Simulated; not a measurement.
# KZnAs4: one candidate of a structure search, part 3 of 3

The task: take a trial cell of KZnAs4 to zero force and stress.

DFT PBE, scalar-relativistic, plane waves, PAW. Earlier steps stand in the parts before.

## (4) Full relaxation

The end of the coarse run is made exact in the group found at a tolerance of 0.06 Å and reduced to its primitive cell.

input.yaml reads:

```yaml
crystal:
  lattice:
    - [4.0447374244, 0.0, 0.0]
    - [-2.0223687122, 3.5028453611, 0.0]
    - [0.0, 0.0, 10.7272784717]
  atoms:
    - { symbol: K, position: [0.0, 0.0, 0.0] }
    - { symbol: Zn, position: [0.0, 0.0, 0.5] }
    - { symbol: As, position: [0.3333333333, 0.6666666667, 0.2380461549] }
    - { symbol: As, position: [0.3333333333, 0.6666666667, 0.6565142946] }
    - { symbol: As, position: [0.6666666667, 0.3333333333, 0.3434857054] }
    - { symbol: As, position: [0.6666666667, 0.3333333333, 0.7619538451] }
basis:
  ecutwfc: 420
kpoints:
  mp_grid: { grid: [12, 12, 4] }
hamiltonian:
  xc: pbe
scf:
  occupations: { method: gaussian, width: 0.1 }
output:
  forces: true
  stress: true
  eigenvalues: true
relax:
  adjacent_minimum: "off"
  f_tol: 0.01
  max_steps: 80
  cell: { stress_tol: 0.05 }
```

The run is started by

```
> dft run input.yaml --threads 1 --pin off --max-ram 2560MiB --backend cpu --events-out ev --progress --plain --runs-dir out
```

Standard output:

```text
Warning: RAYON_NUM_THREADS=1 ignored (pool sized by the plan → 1); use --threads N
[... 10 set-up lines as earlier in the session ...]
Crystal: 6 atoms, lattice volume = 151.985 Å³
Basis set: ecut = 420 eV, 2975 PW (Γ), exchange–correlation on 60×60×144 points (8 copies of the dense FFT grid, shifted against one another)
Bands: 49, of which v1, the nominal top of the filled ones, is band 41 counted from 1 (40 counted from 0)
[... 1 set-up line as earlier in the session ...]
Space group: P-3m1 (ITA 164), of the structure as read, at distance tolerance 5.3e-5 Å
k-points: 69 of 576
[... 10 set-up lines as earlier in the session ...]
SCF iter   1: F=—  HF=-24281.499339 eV  |F-HF|=—  |Δ(HF+E_count)|=         —  Δρ=2.27e-3  dr2=3.97e-2  ethr=1.77e-3  ⟨swp⟩=7.3  Hψ=13115  notcnv=0
preconditioner: auto → LDOS  [metal: Δε(μ)=0.042 eV  Ē_g=10.148 eV  σ=0.100 eV  W_gap=0.23  n_scr=38 (ndim 8)  ℏωp=18.8 eV  f_vac=0.067  D(μ)=1.67/eV (n_scr^D=4)  β→1.0]
SCF iter   2: F=—  HF=-24281.505243 eV  |F-HF|=—  |Δ(HF+E_count)|=   5.90e-3  Δρ=2.99e-3  dr2=9.99e-2  ethr=4.90e-5  ⟨swp⟩=2.3  Hψ=5915  notcnv=0  defer=165
SCF iter   3: F=—  HF=-24281.491866 eV  |F-HF|=—  |Δ(HF+E_count)|=   1.34e-2  Δρ=5.37e-4  dr2=2.00e-3  ethr=4.90e-5  ⟨swp⟩=2.3  Hψ=4838  notcnv=0  defer=165
SCF iter   4: F=—  HF=-24281.491639 eV  |F-HF|=—  |Δ(HF+E_count)|=   2.27e-4  Δρ=2.82e-4  dr2=7.76e-5  ethr=2.47e-6  ⟨swp⟩=2.0  Hψ=4350  notcnv=0  defer=85
SCF iter   5: F=—  HF=-24281.491618 eV  |F-HF|=—  |Δ(HF+E_count)|=   2.11e-5  Δρ=1.90e-4  dr2=3.63e-5  ethr=9.58e-8  ⟨swp⟩=2.0  Hψ=6077  notcnv=0  defer=38
SCF iter   6: F=—  HF=-24281.491603 eV  |F-HF|=—  |Δ(HF+E_count)|=   1.57e-5  Δρ=4.46e-5  dr2=2.35e-6  ethr=4.48e-8  ⟨swp⟩=2.0  Hψ=3989  notcnv=0  defer=29
SCF iter   7: F=—  HF=-24281.491602 eV  |F-HF|=—  |Δ(HF+E_count)|=   4.37e-7  Δρ=1.25e-5  dr2=2.12e-7  ethr=2.90e-9  ⟨swp⟩=2.0  Hψ=6060  notcnv=0  defer=24
SCF iter   8: F=-24281.491602 eV  HF=-24281.491602 eV  |F-HF|=4.85e-9  |Δ(HF+E_count)|=   1.40e-8  Δρ=2.14e-6  dr2=6.63e-9  ethr=1.23e-10  ⟨swp⟩=9.1  Hψ=14378  notcnv=0
SCF 1 converged in 8 iterations: F = -24281.491602 eV  dr2 = 6.63e-9
relax step   1: F+E_penalty+E_count = -24281.49160219 eV  Δ(F+E_penalty+E_count) = +0.000e0 eV  max|allowed force component| = 1.425e-1 eV/Å  Δτ_max = 0.0000 Å  P = +0.073 GPa  Ω = 151.985 Å³  (8 SCF iters, dr2 threshold 1.00e-7 eV, accepted)
Crystal: 6 atoms, lattice volume = 152.734 Å³
[... 2 set-up lines as earlier in the session ...]
iter 1 solved again at ethr=5.87e-6 eV; its pass at ethr=3.10e-3 eV (dr2=4.75e-3 eV) is discarded
SCF iter   1: F=—  HF=-24281.497639 eV  |F-HF|=—  |Δ(HF+E_count)|=         —  Δρ=1.41e-3  dr2=4.89e-3  ethr=5.87e-6  ⟨swp⟩=2.0  Hψ=15681  notcnv=0
preconditioner: auto → LDOS  [metal: Δε(μ)=0.046 eV  Ē_g=10.176 eV  σ=0.100 eV  W_gap=0.24  n_scr=38 (ndim 8)  ℏωp=18.8 eV  f_vac=0.068  D(μ)=1.67/eV (n_scr^D=4)  β→1.0]
SCF iter   2: F=—  HF=-24281.498505 eV  |F-HF|=—  |Δ(HF+E_count)|=   8.66e-4  Δρ=1.17e-3  dr2=1.23e-2  ethr=5.87e-6  ⟨swp⟩=2.0  Hψ=6553  notcnv=0  recentre
SCF iter   3: F=—  HF=-24281.496738 eV  |F-HF|=—  |Δ(HF+E_count)|=   1.77e-3  Δρ=4.25e-4  dr2=5.13e-4  ethr=5.87e-6  ⟨swp⟩=2.0  Hψ=4521  notcnv=0
SCF iter   4: F=—  HF=-24281.496669 eV  |F-HF|=—  |Δ(HF+E_count)|=   6.86e-5  Δρ=9.32e-5  dr2=1.08e-5  ethr=6.33e-7  ⟨swp⟩=2.0  Hψ=4251  notcnv=0
SCF iter   5: F=—  HF=-24281.496668 eV  |F-HF|=—  |Δ(HF+E_count)|=   1.28e-6  Δρ=5.58e-5  dr2=2.97e-6  ethr=1.34e-8  ⟨swp⟩=2.1  Hψ=6187  notcnv=0
SCF iter   6: F=-24281.496667 eV  HF=-24281.496667 eV  |F-HF|=3.08e-8  |Δ(HF+E_count)|=   1.30e-6  Δρ=7.74e-6  dr2=6.90e-8  ethr=7.41e-10  ⟨swp⟩=3.7  Hψ=12154  notcnv=0
SCF 2 converged in 6 iterations: F = -24281.496667 eV  dr2 = 6.90e-8
relax step   2: F+E_penalty+E_count = -24281.49666674 eV  Δ(F+E_penalty+E_count) = -5.065e-3 eV  max|allowed force component| = 9.990e-2 eV/Å  Δτ_max = 0.0332 Å  P = +0.027 GPa  Ω = 152.734 Å³  energy of the carried Pulay correction = -1.029e-4 eV  (6 SCF iters, dr2 threshold 6.00e-7 eV, accepted)
Crystal: 6 atoms, lattice volume = 152.337 Å³
iter 1 solved again at ethr=8.86e-7 eV; its pass at ethr=3.10e-3 eV (dr2=7.18e-4 eV) is discarded
SCF iter   1: F=—  HF=-24281.498477 eV  |F-HF|=—  |Δ(HF+E_count)|=         —  Δρ=8.37e-4  dr2=7.19e-4  ethr=8.86e-7  ⟨swp⟩=2.0  Hψ=14696  notcnv=0
preconditioner: auto → LDOS  [metal: Δε(μ)=0.048 eV  Ē_g=10.167 eV  σ=0.100 eV  W_gap=0.26  n_scr=38 (ndim 8)  ℏωp=18.8 eV  f_vac=0.066  D(μ)=1.65/eV (n_scr^D=4)  β→1.0]
SCF iter   2: F=—  HF=-24281.498488 eV  |F-HF|=—  |Δ(HF+E_count)|=   1.13e-5  Δρ=4.14e-4  dr2=1.08e-3  ethr=8.86e-7  ⟨swp⟩=2.0  Hψ=5495  notcnv=0
SCF iter   3: F=—  HF=-24281.498318 eV  |F-HF|=—  |Δ(HF+E_count)|=   1.71e-4  Δρ=1.21e-4  dr2=1.30e-4  ethr=8.86e-7  ⟨swp⟩=2.0  Hψ=4413  notcnv=0
SCF iter   4: F=—  HF=-24281.498296 eV  |F-HF|=—  |Δ(HF+E_count)|=   2.12e-5  Δρ=3.39e-5  dr2=1.53e-6  ethr=1.60e-7  ⟨swp⟩=2.0  Hψ=3717  notcnv=0
SCF iter   5: F=-24281.498296 eV  HF=-24281.498297 eV  |F-HF|=8.96e-7  |Δ(HF+E_count)|=   1.62e-7  Δρ=2.33e-5  dr2=4.92e-7  ethr=7.41e-10  ⟨swp⟩=6.0  Hψ=14463  notcnv=0
SCF 3 converged in 5 iterations: F = -24281.498296 eV  dr2 = 4.92e-7
relax step   3: F+E_penalty+E_count = -24281.49829569 eV  Δ(F+E_penalty+E_count) = -1.629e-3 eV  max|allowed force component| = 9.312e-3 eV/Å  Δτ_max = 0.0192 Å  P = -0.001 GPa  Ω = 152.337 Å³  energy of the carried Pulay correction = -4.838e-5 eV  (5 SCF iters, dr2 threshold 6.00e-7 eV, accepted)
Crystal: 6 atoms, lattice volume = 152.245 Å³
Basis set: ecut = 420 eV, 2963 PW (Γ), exchange–correlation on 60×60×144 points (8 copies of the dense FFT grid, shifted against one another)
iter 1 solved again at ethr=8.28e-8 eV; its pass at ethr=3.10e-3 eV (dr2=6.71e-5 eV) is discarded
SCF iter   1: F=—  HF=-24281.498399 eV  |F-HF|=—  |Δ(HF+E_count)|=         —  Δρ=9.73e-5  dr2=6.60e-5  ethr=8.28e-8  ⟨swp⟩=2.0  Hψ=14577  notcnv=0
preconditioner: auto → LDOS  [metal: Δε(μ)=0.049 eV  Ē_g=10.166 eV  σ=0.100 eV  W_gap=0.26  n_scr=38 (ndim 8)  ℏωp=18.8 eV  f_vac=0.066  D(μ)=1.66/eV (n_scr^D=4)  β→1.0]
SCF iter   2: F=—  HF=-24281.498410 eV  |F-HF|=—  |Δ(HF+E_count)|=   1.08e-5  Δρ=1.14e-4  dr2=1.66e-4  ethr=8.15e-8  ⟨swp⟩=2.0  Hψ=5913  notcnv=0
SCF iter   3: F=—  HF=-24281.498388 eV  |F-HF|=—  |Δ(HF+E_count)|=   2.19e-5  Δρ=1.42e-5  dr2=1.31e-6  ethr=8.15e-8  ⟨swp⟩=2.0  Hψ=3890  notcnv=0
SCF iter   4: F=—  HF=-24281.498387 eV  |F-HF|=—  |Δ(HF+E_count)|=   7.53e-7  Δρ=3.76e-6  dr2=2.51e-8  ethr=1.61e-9  ⟨swp⟩=2.0  Hψ=4930  notcnv=0
SCF iter   5: F=-24281.498387 eV  HF=-24281.498387 eV  |F-HF|=6.81e-9  |Δ(HF+E_count)|=   1.39e-8  Δρ=2.26e-6  dr2=5.17e-9  ethr=8.93e-12  ⟨swp⟩=5.1  Hψ=12777  notcnv=0
SCF 4 converged in 5 iterations: F = -24281.498387 eV  dr2 = 5.17e-9
relax step   4: F+E_penalty+E_count = -24281.49838694 eV  Δ(F+E_penalty+E_count) = -9.124e-5 eV  max|allowed force component| = 2.402e-3 eV/Å  Δτ_max = 0.0017 Å  P = -0.003 GPa  Ω = 152.245 Å³  energy of the carried Pulay correction = -3.579e-5 eV  (5 SCF iters, dr2 threshold 7.23e-9 eV, accepted)
[... 1 set-up line as earlier in the session ...]
iter 1 solved again at ethr=5.80e-8 eV; its pass at ethr=3.10e-3 eV (dr2=4.70e-5 eV) is discarded
SCF iter   1: F=—  HF=-24281.498313 eV  |F-HF|=—  |Δ(HF+E_count)|=         —  Δρ=5.85e-5  dr2=1.24e-7  ethr=5.80e-8  ⟨swp⟩=3.0  Hψ=21583  notcnv=0
preconditioner: auto → LDOS  [metal: Δε(μ)=0.049 eV  Ē_g=10.167 eV  σ=0.100 eV  W_gap=0.26  n_scr=38 (ndim 8)  ℏωp=18.8 eV  f_vac=0.066  D(μ)=1.66/eV (n_scr^D=4)  β→1.0]
SCF iter   2: F=—  HF=-24281.498416 eV  |F-HF|=—  |Δ(HF+E_count)|=   1.04e-4  Δρ=2.76e-6  dr2=1.63e-8  ethr=1.54e-10  ⟨swp⟩=2.0  Hψ=5896  notcnv=0
SCF iter   3: F=—  HF=-24281.498416 eV  |F-HF|=—  |Δ(HF+E_count)|=   2.03e-9  Δρ=4.24e-6  dr2=2.35e-8  ethr=2.02e-11  ⟨swp⟩=2.0  Hψ=6131  notcnv=0
SCF iter   4: F=—  HF=-24281.498416 eV  |F-HF|=—  |Δ(HF+E_count)|=   7.60e-9  Δρ=4.40e-7  dr2=3.00e-10  ethr=2.02e-11  ⟨swp⟩=2.0  Hψ=4232  notcnv=0
SCF iter   5: F=-24281.498416 eV  HF=-24281.498416 eV  |F-HF|=3.27e-11  |Δ(HF+E_count)|=   1.07e-9  Δρ=1.31e-7  dr2=1.91e-11  ethr=1.00e-12  ⟨swp⟩=5.0  Hψ=12936  notcnv=0
SCF 5 converged in 5 iterations: F = -24281.498416 eV  dr2 = 1.91e-11
relax step   5: F+E_penalty+E_count = -24281.49841647 eV  Δ(F+E_penalty+E_count) = -2.953e-5 eV  max|allowed force component| = 2.421e-3 eV/Å  Δτ_max = 0.0000 Å  P = -0.003 GPa  Ω = 152.245 Å³  stress off target by 3.00e-2 GPa  SCF on the basis re-selected at this cell (its energy is not comparable with the rows above)  (5 SCF iters)
basis re-selected at this cell: Δ(F+E_penalty+E_count) = -2.953e-5 eV, ΔP = -0.000 GPa vs the last step (what re-selecting the basis moved, of the pressure what is left beyond the Pulay correction that the steps carried, after the strain that the cell walked since its last selection, with what the two solves' SCF thresholds leave and, on support functions, any second-order correction that the steps lacked; it is no measure of the basis error at this ecutwfc). This SCF's stress stands 3.00e-2 GPa from its target on what of the cell is left free (relax.cell.stress_tol is 5.00e-2 GPa) and its largest allowed force component is 2.42e-3 eV/Å (relax.f_tol is 1.00e-2 eV/Å): within both
SCF converged after 5 iterations
Free energy (F): -24281.498416 eV
Harris-Foulkes:  -24281.498416 eV  (|F-HF|=3.27e-11)
Internal energy: -24281.490122 eV  (E = F + TS)
E sigma→0 (E₀):  -24281.494269 eV
Entropy (-TS):   -0.008294 eV (-1.382 meV/atom)
Fermi energy:    8.076579 eV
--- Per-component energies (eV) ---
  E_band       = -1144.320487
  E_kinetic    = 792.374212
  E_local      = -11543.115762  (includes V_loc(G=0)·N_el)
  E_nonlocal   = -2057.336781
  E_hartree    = 5843.618008
  E_xc         = -587.471536
  E_vxc        = -531.099512  (∫ρ·V_xc dr)
  E_paw        = -9947.063068  (= ΣΔE_a)
  E_vpaw       = 507.621729  (= ΣTr[D̂ρ^β])
  E_aug_tail   = -0.000324  (compensation charges beyond the density's cutoff)
  E_ewald      = -6782.494871
  E_smearing   = -0.008294  (= −TS)
  E_closure    = -0.000000  (closes the sum)
  Σ components = -24281.498416   (vs F -24281.498416, Δ=0.00e0)
--- Forces (eV/Å), atoms counted from 1 ---
  atom   1  K     -0.00000000    -0.00000000     0.00000000
  atom   2  Zn     0.00000000    -0.00000000     0.00000000
  atom   3  As    -0.00000000     0.00000000    -0.00047774
  atom   4  As    -0.00000000     0.00000000    -0.00242072
  atom   5  As     0.00000000     0.00000000     0.00242072
  atom   6  As    -0.00000000     0.00000000     0.00047774
  max |Σ_I F_I| component: 9.25e-18 eV/Å
--- Stress (GPa, compression-positive) ---
        0.010395      -0.000000       0.000000
       -0.000000       0.010395      -0.000000
        0.000000       0.000000      -0.030029
  P = ⅓ Tr σ = -0.0031 GPa (-0.031 kbar)
--- Band table (eV; the first three rows and the last of 69) ---
  k-point 0: bands = ["-28.1887", "-28.1887", "-28.1887", "-28.1887", "-28.1322", "-28.1322", "-28.1319", "-28.1319", "-28.1049", "-28.1048", "-27.9058", "-27.9058", "-27.9058", "-27.9058", "-27.8252", "-27.8252", "-27.8252", "-27.8252", "-27.7987", "-27.7987", "-23.3509", "-6.9220", "-6.7773", "-6.7773", "-5.7091", "-5.4132", "-0.6606", "0.2804", "1.0346", "1.0346", "1.1076", "1.1314", "1.1314", "4.6350", "5.6657", "5.6657", "5.7024", "5.7024", "6.1455", "6.7834", "7.9552", "8.8776", "8.8776", "9.2116", "9.2116", "10.5599", "10.9008", "12.5338", "13.1357"]
  k-point 1: bands = ["-28.1887", "-28.1887", "-28.1887", "-28.1887", "-28.1322", "-28.1322", "-28.1319", "-28.1319", "-28.1049", "-28.1048", "-27.9058", "-27.9058", "-27.9058", "-27.9058", "-27.8252", "-27.8252", "-27.8252", "-27.8252", "-27.7987", "-27.7987", "-23.3509", "-6.9243", "-6.7773", "-6.7773", "-5.6739", "-5.4497", "-0.6089", "0.2161", "1.0346", "1.0346", "1.1097", "1.1314", "1.1314", "4.6619", "5.6711", "5.6711", "5.6970", "5.6970", "6.0941", "6.9451", "7.8233", "8.8367", "8.8367", "9.2676", "9.2676", "10.5713", "10.8239", "12.4382", "13.0927"]
  k-point 2: bands = ["-28.1887", "-28.1887", "-28.1887", "-28.1887", "-28.1322", "-28.1322", "-28.1319", "-28.1319", "-28.1049", "-28.1048", "-27.9058", "-27.9058", "-27.9058", "-27.9058", "-27.8252", "-27.8252", "-27.8252", "-27.8252", "-27.7987", "-27.7987", "-23.3509", "-6.9265", "-6.7773", "-6.7773", "-5.6198", "-5.5052", "-0.5485", "0.1434", "1.0346", "1.0346", "1.1115", "1.1314", "1.1314", "4.6888", "5.6827", "5.6827", "5.6854", "5.6854", "6.0522", "7.1689", "7.6185", "8.8042", "8.8042", "9.3156", "9.3156", "10.5775", "10.7623", "12.3545", "13.0311"]
  k-point 68: bands = ["-28.1906", "-28.1905", "-28.1840", "-28.1840", "-28.1290", "-28.1285", "-28.1279", "-28.1279", "-28.1059", "-28.1059", "-27.9118", "-27.9118", "-27.9041", "-27.9041", "-27.8281", "-27.8281", "-27.8275", "-27.8275", "-27.7965", "-27.7965", "-23.3300", "-6.9393", "-6.9393", "-6.8048", "-3.1616", "-3.1616", "-2.9070", "-2.9070", "1.0920", "1.1091", "1.1091", "1.1329", "1.1329", "2.1976", "2.7427", "4.3921", "4.3921", "5.4188", "5.4188", "6.3430", "8.9276", "9.5721", "9.5721", "10.6840", "10.6840", "12.0884", "12.1105", "12.1105", "12.9174"]
--- Relaxed structure (4 steps of the walk, 4 accepted, 1 SCFs on fresh bases) ---
  F+E_penalty+E_count = -24281.49841647 eV   max|allowed force component| = 2.421e-3 eV/Å   (the final SCF, on the basis selected at the relaxed cell)
  cell:  # Å, volume = 152.2451 Å³
    - [4.065920397534306, 9.342085591613784e-33, -1.7950962028578866e-18]
    - [-2.032960198767153, 3.521190354030033, 8.975481014289435e-19]
    - [-4.7608768706639584e-18, 4.839194771687681e-33, 10.633960856525945]
  atoms:
    - { symbol: K, position: [2.0736773305055916e-35, -5.078186766662685e-35, -5.81150429555661e-20] }
    - { symbol: Zn, position: [9.62964972193618e-35, -3.474548840348151e-35, 0.49999999999999994] }
    - { symbol: As, position: [0.3333333333333333, 0.6666666666666666, 0.236446085938255] }
    - { symbol: As, position: [0.3333333333333333, 0.6666666666666666, 0.6599473455629391] }
    - { symbol: As, position: [0.6666666666666666, 0.3333333333333333, 0.34005265443706084] }
    - { symbol: As, position: [0.6666666666666666, 0.3333333333333333, 0.7635539140617449] }
```

Run time: 4.6 min. Hardware: 1 thread of AMD EPYC (Zen 3), shared host; peak memory 0.69 GiB.

The steps of the relaxation:

```
step  energy from step 1 (eV/cell)  largest force component (eV/Å)  pressure (GPa)  volume (Å³)
   1                        0.0000                          0.1425            0.07       151.99
   2                       -0.0051                          0.0999            0.03       152.73
   3                       -0.0067                          0.0093            0.00       152.34
   4                       -0.0068                          0.0024            0.00       152.25
   5                       -0.0068                          0.0024            0.00       152.25
```

Step 1 is the start. Step 5 repeats the geometry before it on a plane-wave basis chosen anew for that cell, so its energy need not be comparable with the rows above.

|  | before | after | change |
| --- | --- | --- | --- |
| a (Å) | 4.045 | 4.066 | +0.5 % |
| b (Å) | 4.045 | 4.066 | +0.5 % |
| c (Å) | 10.727 | 10.634 | -0.9 % |
| volume (Å³/atom) | 25.33 | 25.37 | +0.2 % |
| shortest distance (Å) | 2.595 | 2.593 | -0.1 % |
| space group (0.01 Å) | P-3m1 | P-3m1 | same |

The run keeps the 12 symmetry operations of the start, so it could not have lowered the symmetry.

## (5) A run with other settings

input.yaml reads:

```yaml
crystal:
  lattice:
    - [4.0659203975, 0.0, 0.0]
    - [-2.0329601988, 3.521190354, 0.0]
    - [0.0, 0.0, 10.6339608565]
  atoms:
    - { symbol: K, position: [0.0, 0.0, 0.0] }
    - { symbol: Zn, position: [0.0, 0.0, 0.5] }
    - { symbol: As, position: [0.3333333333, 0.6666666667, 0.2364460859] }
    - { symbol: As, position: [0.3333333333, 0.6666666667, 0.6599473456] }
    - { symbol: As, position: [0.6666666667, 0.3333333333, 0.3400526544] }
    - { symbol: As, position: [0.6666666667, 0.3333333333, 0.7635539141] }
basis:
  ecutwfc: 420
kpoints:
  mp_grid: { grid: [12, 12, 4] }
hamiltonian:
  xc: pbe
scf:
  occupations: { method: gaussian, width: 0.1 }
  max_iter: 3
output:
  forces: true
  eigenvalues: true
  stress: true
```

The run is started by

```
> dft run input.yaml --threads 1 --pin off --max-ram 2560MiB --backend cpu --events-out ev --progress --plain --runs-dir out
```

Standard output:

```text
Warning: RAYON_NUM_THREADS=1 ignored (pool sized by the plan → 1); use --threads N
[... 10 set-up lines as earlier in the session ...]
Crystal: 6 atoms, lattice volume = 152.245 Å³
Basis set: ecut = 420 eV, 2963 PW (Γ), exchange–correlation on 60×60×144 points (8 copies of the dense FFT grid, shifted against one another)
Bands: 49, of which v1, the nominal top of the filled ones, is band 41 counted from 1 (40 counted from 0)
[... 2 set-up lines as earlier in the session ...]
k-points: 69 of 576
[... 10 set-up lines as earlier in the session ...]
SCF iter   1: F=—  HF=-24281.504846 eV  |F-HF|=—  |Δ(HF+E_count)|=         —  Δρ=2.23e-3  dr2=4.39e-2  ethr=1.77e-3  ⟨swp⟩=4.6  Hψ=30986  notcnv=0
preconditioner: auto → LDOS  [metal: Δε(μ)=0.046 eV  Ē_g=10.138 eV  σ=0.100 eV  W_gap=0.24  n_scr=38 (ndim 8)  ℏωp=18.8 eV  f_vac=0.065  D(μ)=1.64/eV (n_scr^D=4)  β→1.0]
SCF iter   2: F=—  HF=-24281.515047 eV  |F-HF|=—  |Δ(HF+E_count)|=   1.02e-2  Δρ=3.21e-3  dr2=1.26e-1  ethr=5.42e-5  ⟨swp⟩=4.5  Hψ=20125  notcnv=0
SCF iter   3: F=—  HF=-24281.498580 eV  |F-HF|=—  |Δ(HF+E_count)|=   1.65e-2  Δρ=4.38e-4  dr2=1.24e-3  ethr=5.42e-5  ⟨swp⟩=6.5  Hψ=19541  notcnv=0
Error: did not converge after 3 iterations: dr2 = 1.24e-3 (threshold 1.00e-7), under the density mixer `msr1`, which `scf.mixing.algorithm: auto` chose by the deck's other keys (type `scf.mixing.algorithm: msr1` to keep it); raise `scf.max_iter`, which need not help a stalled SCF, or adjust the mixing (`scf.mixing`) or, under a smearing, its width (`scf.occupations.width`, in either direction: another width is another result); this SCF holds its density and magnetisation to the symmetry operations that it keeps, and cannot end on a state that breaks one of them: if the state sought breaks one, re-run with `crystal.symmetry.detect: false`, without `crystal.symmetry.time_reversal: true`, on a non-collinear deck whose state breaks time reversal, with `crystal.symmetry.time_reversal: false` beside it (there exact exchange or a DFT+U term alone can polarise the run; a magnetic state wants starting moments), where the deck allows it (that run may end on another state, and need not converge either); this run sums exchange and correlation on more points than the dense box has (`basis.xc_grid`), where a deck that converges on the dense box may not converge: try another level (where the key is left out runs that use forces, runs that use the stress, dielectric runs by a finite field, finite-displacement phonons, runs of phonons.displacement_patterns under a GGA or a meta-GGA, phonons by method: dfpt, dielectric runs by the response, runs on support functions, runs on PAW files under a meta-GGA or a hybrid on one, runs at kind: all_electron or under a hybrid on a GGA, runs under a text's formulas of a gradient, and runs on PAW files that evaluate rPW86 or Becke's exchange or LYP's correlation can take a finer level, which can go by the root key accuracy; a number is taken as typed), or, where it is served, `1`, the dense box, on which forces and the stress change with where the atoms sit on the grid; a lower level also moves a field's Born charges, by the response (dielectric, § Limitations, in the input reference) or by a finite field; under a meta-GGA, try another mixer (`scf.mixing.algorithm: anderson` or `broyden`); mind that the stability of the state on which such a run converges can go unchecked at the default of `scf.lower_state_search`; see `basis.xc_grid`, Limitations — the other mixer that `auto` picks from is left to try (`scf.mixing.algorithm: broyden`); it can need more iterations, either can converge an SCF that the other leaves open, and the two can end on different states; the input reference at `scf.mixing.algorithm` says more, and from which start to try it
```

Run time: 49 s. Hardware: 1 thread of AMD EPYC (Zen 3), shared host; peak memory 0.63 GiB.

Convergence of the two runs. The quantity is the density residual dr2, in eV.

| cycle | this run | step 4 |
| --- | --- | --- |
| 1 | 0.0439 | 0.0397 |
| 2 | 0.126 | 0.0999 |
| 3 | 0.00124 | 0.002 |
| 4 | - | 7.8e-5 |
| 5 | - | 3.6e-5 |
| 6 | - | 2.3e-6 |
| 7 | - | 2.1e-7 |
| 8 | - | 6.6e-9 |

## (6) Diagnosis

The SCF did not converge in 3 cycles. The density residual dr2 fell from 0.0439 to 0.00124 eV (threshold 1.0e-7) and was still falling. Its numbers are not properties of the system.

Look at the input: scf.max_iter is 3. The run was allowed too few self-consistency cycles to reach its threshold.

Fix: delete scf.max_iter (the default then holds).

## (7) What came out

What follows sums up all 3 parts. Changes of volume or cell count from the first structure of part 1.

```
                              quantity                                                                        value
symmetry at the end (tolerance 0.05 Å)                                                  space group P-3m1 (No. 164)
                     conventional cell  a = 4.066 Å, b = 4.066 Å, c = 10.634 Å, α = 90.00°, β = 90.00°, γ = 120.00°
                                volume                                                                25.37 Å³/atom
              energy over the elements                                                                -0.02 eV/atom
                       gap on the mesh                                                                 none (metal)
```

The space group P-3m1 (No. 164) is kept, and the volume per atom shrinks by 29.5 % from the first guess. The formation energy of this structure is too near zero to say whether it is bound against the elements. No finished test with a distortion of lower symmetry is shown, so the end may be a saddle point.
